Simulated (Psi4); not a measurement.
# B2PLYP/cc-pVDZ (density fitting for correlation) run of AlNH3OF (SMILES [NH2][Al]([OH])[F]), part 2 of 2

Psi4 1.11. The steps go on from the part before.

**3. The distorted shape**

The input, input.json:

```json
{
  "schema_name": "qcschema_input",
  "schema_version": 1,
  "molecule": {
    "schema_name": "qcschema_molecule",
    "schema_version": 2,
    "symbols": ["N", "Al", "O", "F", "H", "H", "H"],
    "geometry": [-0.4348411, 2.42722471, -1.00006196, 0.39002435, -0.51470093, 0.28986509, 3.22782608, -1.22183644, 1.55069036, -2.39163738, -3.44326997, 0.27684488, -2.14201968, 2.811595, -1.74518097, 0.69786074, 3.9493991, -1.10569765, 4.62017628, -0.08195364, 1.66501879],
    "molecular_charge": 0,
    "molecular_multiplicity": 1,
    "fix_symmetry": "c1",
    "fix_com": true,
    "fix_orientation": true
  },
  "driver": "energy",
  "model": {
    "method": "b2plyp",
    "basis": "cc-pVDZ"
  },
  "keywords": {
    "puream": true,
    "e_convergence": 1e-09,
    "d_convergence": 1e-08,
    "scf_type": "pk",
    "dft_radial_points": 99,
    "dft_spherical_points": 590,
    "num_frozen_docc": 8
  }
}
```

Run with:

```console
$ psi4 --qcschema input.json -n 1 --memory 2200MB
```

stdout:

```text
Psi4 1.11 release

   => Loading Basis Set <=

    Name: CC-PVDZ
    Role: ORBITAL
    Keyword: BASIS

         ---------------------------------------------------------
                                   SCF
                              RKS Reference
                        1 Threads,   2098 MiB Core
         ---------------------------------------------------------

  ==> Geometry <==

    Molecular point group: c1
    Full point group: C1

    Geometry (in Bohr), charge = 0, multiplicity = 1:

       Center              X                  Y                   Z               Mass
    ------------   -----------------  -----------------  -----------------  -----------------
         N           -0.434841100000     2.427224710000    -1.000061960000    14.003074004430
         AL           0.390024350000    -0.514700930000     0.289865090000    26.981538530000
         O            3.227826080000    -1.221836440000     1.550690360000    15.994914619570
         F           -2.391637380000    -3.443269970000     0.276844880000    18.998403162730
         H           -2.142019680000     2.811595000000    -1.745180970000     1.007825032230
         H            0.697860740000     3.949399100000    -1.105697650000     1.007825032230
         H            4.620176280000    -0.081953640000     1.665018790000     1.007825032230

  Running in c1 symmetry.

  Rotational constants: A =      0.18768  B =      0.14551  C =      0.08197 [cm^-1]
  Rotational constants: A =   5626.53997  B =   4362.16385  C =   2457.37904 [MHz]
  Nuclear repulsion =  148.353462200496153

  Charge       = 0
  Multiplicity = 1
  Electrons    = 40
  Nalpha       = 20
  Nbeta        = 20

  ==> Algorithm <==

  SCF Algorithm Type is PK.
  DIIS enabled.
  MOM disabled.
  Fractional occupation disabled.
  Guess Type is SAD.
  Energy threshold   = 1.00e-09
  Density threshold  = 1.00e-08
  Integral threshold = 1.00e-12

  ==> Primary Basis <==

  Basis Set: CC-PVDZ
    Blend: CC-PVDZ
    Number of shells: 35
    Number of basis functions: 75
    Number of Cartesian functions: 79
    Spherical Harmonics?: true
    Max angular momentum: 2

  ==> DFT Potential <==

   => LibXC <=

    Version 7.1.2

   => Composite Functional: B2PLYP <=

    B2PLYP Double Hybrid Exchange-Correlation Functional

    Deriv               =              1
    GGA                 =           TRUE
    Meta                =          FALSE

    Exchange Hybrid     =           TRUE
    MP2 Hybrid          =           TRUE

   => Exchange Functionals <=

    0.4700     XC_GGA_X_B88

   => Exact (HF) Exchange <=

    0.5300               HF

   => Correlation Functionals <=

    0.7300     XC_GGA_C_LYP

   => MP2 Correlation <=

    0.2700       MP2

   => LibXC Density Thresholds  <==

    XC_GGA_C_LYP:  1.00E-14
    XC_GGA_X_B88:  1.00E-15

   => Molecular Quadrature <=

    Radial Scheme          =       TREUTLER
    Pruning Scheme         =           NONE
    Nuclear Scheme         =       TREUTLER

    Blocking Scheme        =         OCTREE
    BS radius alpha        =              1
    Pruning alpha          =              1
    Radial Points          =             99
    Spherical Points       =            590
    Total Points           =         391891
    Total Blocks           =           2823
    Max Points             =            256
    Max Functions          =             75
    Weights Tolerance      =       1.00E-15

  ==> Integral Setup <==

  Using in-core PK algorithm.
   Calculation information:
      Number of atoms:                   7
      Number of AO shells:              35
      Number of primitives:            131
      Number of atomic orbitals:        79
      Number of basis functions:        75

      Integral cutoff                 1.00e-12
      Number of threads:                 1

  Performing in-core PK
  Using 8125350 doubles for integral storage.
  We computed 178660 shell quartets total.
  Whereas there are 198765 unique shell quartets.

  ==> DiskJK: Disk-Based J/K Matrices <==

    J tasked:                  Yes
    K tasked:                  Yes
    wK tasked:                  No
    Memory [MiB]:              931
    Schwarz Cutoff:          1E-12

  Cached 100.0% of DFT collocation blocks in 0.627 [GiB].

  Minimum eigenvalue in the overlap matrix is 1.6354139506E-02.
  Reciprocal condition number of the overlap matrix is 3.6203171540E-03.
    Using symmetric orthogonalization.

  ==> Pre-Iterations <==

  SCF Guess: Superposition of Atomic Densities via on-the-fly atomic UHF (no occupation information).

   -------------------------
    Irrep   Nso     Nmo
   -------------------------
     A         75      75
   -------------------------
    Total      75      75
   -------------------------

  ==> Iterations <==

                        Total Energy        Delta E     RMS |[F,P]|

   @RKS iter SAD:  -472.39718757734784   -4.72397e+02   0.00000e+00
   @RKS iter   1:  -473.28366516684457   -8.86478e-01   1.27303e-02 DIIS/ADIIS
   @RKS iter   2:  -473.18207862516101    1.01587e-01   1.46976e-02 DIIS/ADIIS
   @RKS iter   3:  -473.64919063577378   -4.67112e-01   1.02927e-03 DIIS/ADIIS
   @RKS iter   4:  -473.65098883772737   -1.79820e-03   5.60479e-04 DIIS/ADIIS
   @RKS iter   5:  -473.65162434758076   -6.35510e-04   7.71555e-05 DIIS
   @RKS iter   6:  -473.65164212849680   -1.77809e-05   2.20639e-05 DIIS
   @RKS iter   7:  -473.65164340241614   -1.27392e-06   1.34858e-05 DIIS
   @RKS iter   8:  -473.65164388770091   -4.85285e-07   1.35096e-06 DIIS
   @RKS iter   9:  -473.65164390572028   -1.80194e-08   2.76164e-07 DIIS
   @RKS iter  10:  -473.65164390617207   -4.51791e-10   3.88062e-08 DIIS
   @RKS iter  11:  -473.65164390617934   -7.27596e-12   4.22708e-09 DIIS
  Energy and wave function converged.

  ==> Post-Iterations <==

   Electrons on quadrature grid:
      Ntotal   =   40.0000009629 ; deviation = 9.629e-07

    Orbital Energies [Eh]
    ---------------------

    Doubly Occupied:

       1A    -57.138820     2A    -25.256278     3A    -19.737813
       4A    -14.841627     5A     -4.512576     6A     -2.969349
       7A     -2.966486     8A     -2.965276     9A     -1.191387
      10A     -1.132223    11A     -0.968704    12A     -0.600581
      13A     -0.568784    14A     -0.516550    15A     -0.426629
      16A     -0.417681    17A     -0.411767    18A     -0.390127
      19A     -0.389636    20A     -0.342308

    Virtual:

      21A      0.001692    22A      0.051633    23A      0.092376
      24A      0.104246    25A      0.162348    26A      0.169682
      27A      0.189912    28A      0.262911    29A      0.273771
      30A      0.352281    31A      0.360345    32A      0.374008
      33A      0.426301    34A      0.436851    35A      0.618908
      36A      0.641741    37A      0.706586    38A      0.776122
      39A      0.823649    40A      0.891193    41A      0.977993
      42A      1.050128    43A      1.117142    44A      1.181626
      45A      1.246164    46A      1.330999    47A      1.341174
      48A      1.416061    49A      1.463550    50A      1.495086
      51A      1.517122    52A      1.550501    53A      1.592335
      54A      1.760981    55A      1.872895    56A      2.025286
      57A      2.121695    58A      2.179472    59A      2.226416
      60A      2.238042    61A      2.277675    62A      2.358445
      63A      2.530657    64A      2.783163    65A      2.879847
      66A      2.908315    67A      3.061584    68A      3.064177
      69A      3.123795    70A      3.807580    71A      3.858601
      72A      3.859760    73A      3.860545    74A      3.895252
      75A      3.917216

    Final Occupation by Irrep:
              A
    DOCC [    20 ]
    NA   [    20 ]
    NB   [    20 ]

  @RKS Final Energy:  -473.65164390617934

   => Energetics <=

    Nuclear Repulsion Energy =            148.3534622004961534
    One-Electron Energy =                -952.7850474806017473
    Two-Electron Energy =                 352.7126682271517666
    DFT Exchange-Correlation Energy =     -21.9327268532255921
    Empirical Dispersion Energy =           0.0000000000000000
    VV10 Nonlocal Energy =                  0.0000000000000000
    Total Energy =                       -473.6516439061793449

Computation Completed

Properties will be evaluated at   0.000000,   0.000000,   0.000000 [a0]

Properties computed using the SCF density matrix

 Multipole Moments:

 ------------------------------------------------------------------------------------
     Multipole            Electronic (a.u.)      Nuclear  (a.u.)        Total (a.u.)
 ------------------------------------------------------------------------------------

 L = 1.  Multiply by 2.5417464519 to convert [e a0] to [Debye]
 Dipole X            :         -8.5330233            9.5003184            0.9672951
 Dipole Y            :         25.6798184          -23.7856199            1.8941985
 Dipole Z            :        -10.7711750           10.4790794           -0.2920956
 Magnitude           :                                                    2.1468506

 ------------------------------------------------------------------------------------

	total time  =         12 seconds =       0.20 minutes

   => Loading Basis Set <=

    Name: (CC-PVDZ AUX)
    Role: RIFIT
    Keyword: DF_BASIS_MP2

	 --------------------------------------------------------
	                          DF-MP2
	      2nd-Order Density-Fitted Moller-Plesset Theory
	              RMP2 Wavefunction,   1 Threads

	 --------------------------------------------------------

   => Auxiliary Basis Set <=

  Basis Set: (CC-PVDZ AUX)
    Blend: CC-PVDZ-RI
    Number of shells: 96
    Number of basis functions: 286
    Number of Cartesian functions: 333
    Spherical Harmonics?: true
    Max angular momentum: 3

	 --------------------------------------------------------
	                 NBF =    75, NAUX =   286
	 --------------------------------------------------------
	   CLASS    FOCC     OCC    AOCC    AVIR     VIR    FVIR
	   PAIRS       8      20      12      55      55       0
	 --------------------------------------------------------

	-----------------------------------------------------------
	 ==================> DF-MP2 Energies <====================
	-----------------------------------------------------------
	 Reference Energy          =    -473.6516439061793449 [Eh]
	 Singles Energy            =      -0.0000000000000000 [Eh]
	 Same-Spin Energy          =      -0.1985101006751049 [Eh]
	 Opposite-Spin Energy      =      -0.5536757727225359 [Eh]
	 Correlation Energy        =      -0.7521858733976408 [Eh]
	 Total Energy              =    -474.4038297795769950 [Eh]
	-----------------------------------------------------------
	 ================> DF-SCS-MP2 Energies <==================
	-----------------------------------------------------------
	 SCS Same-Spin Scale       =       0.3333333333333333 [-]
	 SCS Opposite-Spin Scale   =       1.2000000000000000 [-]
	 SCS Same-Spin Energy      =      -0.0661700335583683 [Eh]
	 SCS Opposite-Spin Energy  =      -0.6644109272670430 [Eh]
	 SCS Correlation Energy    =      -0.7305809608254112 [Eh]
	 SCS Total Energy          =    -474.3822248670047657 [Eh]
	-----------------------------------------------------------

    B2PLYP Energy Summary
    ---------------------
    DFT Reference Energy                  =  -473.6516439061793449
    Scaled MP2 Correlation                =    -0.2030901858173630
    @Final double-hybrid DFT total energy =  -473.8547340919967041

	total time  =          0 seconds =       0.00 minutes

    Psi4 run time: 0:00:12.51
```

The result, in JSON:

```text
{
 "driver": "energy",
 "model": {
  "method": "b2plyp",
  "basis": "cc-pVDZ"
 },
 "success": true,
 "return_result": -473.8547340919967,
 "properties": {
  "calcinfo_nbasis": 75,
  "calcinfo_nmo": 75,
  "calcinfo_nalpha": 20,
  "calcinfo_nbeta": 20,
  "calcinfo_natom": 7,
  "nuclear_repulsion_energy": 148.35346220049615,
  "return_energy": -473.8547340919967,
  "scf_one_electron_energy": -952.7850474806017,
  "scf_two_electron_energy": 352.71266822715177,
  "scf_xc_energy": -21.932726853225592,
  "scf_dipole_moment": [0.9672951294968257, 1.8941985008068016, -0.2920955609748841],
  "scf_total_energy": -473.65164390617934,
  "scf_iterations": 11
 }
}
```

Wall time 14 s (1 thread of AMD EPYC 7R43 (Zen 3), shared host); peak memory 1 GiB.

**4. Outcome**

This closing draws on all 2 parts.

Level: B2PLYP/cc-pVDZ (density fitting for correlation), 8 core orbitals frozen.

| quantity | value |
| --- | --- |
| first shape: total energy | -473.90955 Eh |
| first shape: HOMO energy (SCF part's orbitals) | -8.83 eV |
| first shape: LUMO energy (SCF part's orbitals) | 0.99 eV |
| first shape: HOMO–LUMO gap (SCF part's orbitals) | 9.82 eV |
| distorted shape: total energy | -473.85473 Eh |
| distorted shape: HOMO energy (SCF part's orbitals) | -9.31 eV |
| distorted shape: LUMO energy (SCF part's orbitals) | 0.05 eV |
| distorted shape: HOMO–LUMO gap (SCF part's orbitals) | 9.36 eV |
| energy change with the Al2–F4 bond stretched from 1.644 to 2.137 Å | 1.492 eV |

In words: With the Al2–F4 bond stretched from 1.644 to 2.137 Å the energy rises by 1.49 eV (144 kJ/mol). The first shape isn't relaxed at this level, so the change isn't measured from a minimum.
